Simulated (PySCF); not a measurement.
# C4H6O2S (divinyl sulfone) at 6 levels

Aim: a comparison of 6 runs (HF/STO-3G, HF/3-21G, B2PLYP/6-31G*, B3LYP/6-31G*, wB97M-V/6-31G*, SCS-MP2/6-31G*) of C4H6O2S (divinyl sulfone). 

Program for the calculation: PySCF 2.14.0.

1 further run of the same task is left out (set aside as unsound or not needed).

## 1. The structure to begin with

C4H6O2S has 13 atoms, charge 0, and is taken as a singlet. SMILES: `C=CS(=O)(=O)C=C`. Geometry: relaxed at GFN2-xTB. This is one conformer, not always the lowest.

Bond lengths: C1–C2 1.313 Å, C2–S3 1.800 Å, S3–O4 1.438 Å, S3–O5 1.438 Å, S3–C6 1.800 Å, C6–C7 1.313 Å, C1–H8 1.078 Å, C1–H9 1.078 Å, C2–H10 1.076 Å, C6–H11 1.076 Å, C7–H12 1.078 Å, C7–H13 1.078 Å. Some angles: C1–C2–S3 119.8°, C2–S3–O4 108.7°, C2–S3–O5 108.5°, C2–S3–C6 102.7°, O4–S3–O5 118.6°, O4–S3–C6 108.5°, O5–S3–C6 108.7°, S3–C6–C7 119.8°, C1–C2–H10 126.2°, S3–C2–H10 114.0°.

## 2. The energy at HF/STO-3G (run 1)

Contents of input.py:

```python
from pyscf import gto

system = gto.M(
    atom='''
C     -4.010868     2.208674     0.379514
C     -1.543604     2.111882     0.630772
S     -0.043067    -0.822938     1.467996
O     -1.968188    -2.676079     1.964918
O      1.810906    -0.323049     3.391397
C      1.566526    -1.684464    -1.401874
C      4.043938    -1.574444    -1.507019
H     -5.106682     0.518749     0.690563
H     -5.018999     3.911336    -0.107355
H     -0.252656     3.666371     0.410335
H      0.325316    -2.283262    -2.896119
H      5.116245    -2.074352    -3.166198
H      5.081133    -0.978443     0.143052
''',
    unit='bohr',
    verbose=4,
    max_memory=1860,
    charge=0,
    basis='sto-3g',
)

mf = system.RHF()
mf.conv_tol = 1e-10
mf.kernel()
if not mf.converged:
    mf = mf.newton().run(mf.mo_coeff, mf.mo_occ)

energy = mf.e_tot
print(f'total energy: {energy:.8f} hartree')
```

Started as:

```bash
$ OMP_NUM_THREADS=1 python input.py
```

What it wrote:

```text
PySCF version 2.14.0

[... 69 lines left out ...]
converged SCF energy = -693.474793613464
total energy: -693.47479361 hartree
```

Run time: 1.9 s. Hardware: 1 thread of Intel Xeon at 2.70GHz, shared host; peak memory 0.12 GiB.

## 3. The energy at HF/3-21G (run 2)

Contents of calc.py:

```python
from pyscf import gto, scf

mol = gto.M(
    atom=[
    ('C', (-2.122460, 1.168780, 0.200830)),
    ('C', (-0.816840, 1.117560, 0.333790)),
    ('S', (-0.022790, -0.435480, 0.776830)),
    ('O', (-1.041520, -1.416120, 1.039790)),
    ('O', (0.958290, -0.170950, 1.794650)),
    ('C', (0.828970, -0.891380, -0.741840)),
    ('C', (2.139960, -0.833160, -0.797480)),
    ('H', (-2.702340, 0.274510, 0.365430)),
    ('H', (-2.655940, 2.069790, -0.056810)),
    ('H', (-0.133700, 1.940160, 0.217140)),
    ('H', (0.172150, -1.208250, -1.532560)),
    ('H', (2.707400, -1.097700, -1.675480)),
    ('H', (2.688820, -0.517770, 0.075700)),
],
    verbose=4,
    max_memory=1860,
    basis='3-21g',
    spin=0,
)

mf = scf.RHF(mol)
mf.conv_tol = 1e-10
mf.kernel()
if not mf.converged:
    mf = mf.newton().run(mf.mo_coeff, mf.mo_occ)

etot = mf.e_tot
print('Final energy', etot)
```

Started as:

```bash
$ OMP_NUM_THREADS=1 python calc.py
```

What it wrote:

```text
PySCF version 2.14.0

[... 69 lines left out ...]
converged SCF energy = -698.253197901124
Final energy -698.2531979011244
```

Wall time 1.7 s (1 thread of Intel Xeon at 2.70GHz, shared host); peak memory 0.14 GiB.

Runs 3 to 5 aren't shown in full; the table further down has their settings and results.

## 4. A single-point energy at SCS-MP2/6-31G(d) (spherical functions) (run 6)

calc.py, as its differences from that of step 3:

```diff
@@ -1,2 +1,2 @@
-from pyscf import gto, scf
+from pyscf import gto, scf, mp
 
@@ -18,6 +18,6 @@
 ],
-    verbose=4,
     max_memory=1860,
-    basis='3-21g',
-    spin=0,
+    verbose=3,
+    charge=0,
+    basis='6-31g*',
 )
@@ -30,3 +30,4 @@
 
-etot = mf.e_tot
-print('Final energy', etot)
+pt = mp.MP2(mf, frozen=11).run()
+etot = mf.e_tot + 1.2 * pt.e_corr_os + pt.e_corr_ss / 3
+print('E(%s) = %.9f' % ('SCS-MP2', etot))
```

Started as:

```bash
$ OMP_NUM_THREADS=1 python calc.py
```

What it wrote:

```text
converged SCF energy = -702.065031144003
E(RMP2) = -703.052048802613  E_corr = -0.987017658609775
E(SCS-RMP2) = -703.02327876461  E_corr = -0.958247620606663
E(SCS-MP2) = -703.023278765
```

Wall time 9 s (1 thread of Intel Xeon at 2.70GHz, shared host); peak memory 0.38 GiB.

## 5. The series

```
run                                 level  frozen core orbitals  integration grid  energy (Eh)  dipole moment (D) of the reference  HOMO energy (eV)  LUMO energy (eV)  wall time
  1                             HF/STO-3G                     –                 –  -693.474794                                4.34             -7.39              6.92      1.9 s
  2                              HF/3-21G                     –                 –  -698.253198                                5.97            -11.38              2.69      1.7 s
  3   B2PLYP/6-31G* (spherical functions)                    11                 5  -704.067206                                4.97             -9.26              0.27       64 s
  4    B3LYP/6-31G* (spherical functions)                     –                 5  -704.536170                                4.63             -7.80             -1.38       67 s
  5  wB97M-V/6-31G* (spherical functions)                     –                 5  -704.391602                                4.71            -10.37              0.99    6.7 min
  6  SCS-MP2/6-31G* (spherical functions)                    11                 –  -703.023279                                5.36            -11.06              2.68        9 s
```

## 6. What came out

```
                                           quantity          value
                                run 6: total energy  -703.02328 Eh
        run 6: dipole moment (Hartree–Fock density)         5.36 D
         run 6: HOMO energy (Hartree–Fock orbitals)      -11.06 eV
         run 6: LUMO energy (Hartree–Fock orbitals)        2.68 eV
       run 6: HOMO–LUMO gap (Hartree–Fock orbitals)       13.74 eV
run 6: correlation energy (11 core orbitals frozen)     -958.2 mEh
```

Over runs 1, 2, 3, 4, 5 the dipole moment (its size) runs from 4.34 D (HF/STO-3G) to 5.97 D (HF/3-21G). Over runs 1, 2, 3, 4, 5 the HOMO–LUMO gap runs from 6.41 eV (B3LYP/6-31G*) to 14.31 eV (HF/STO-3G). The two ends differ in method and basis. Totals of different functionals can't be ranked against each other. In run 1 the basis is minimal, so the values are rough. All runs together took 9.1 min, the longest 6.7 min.
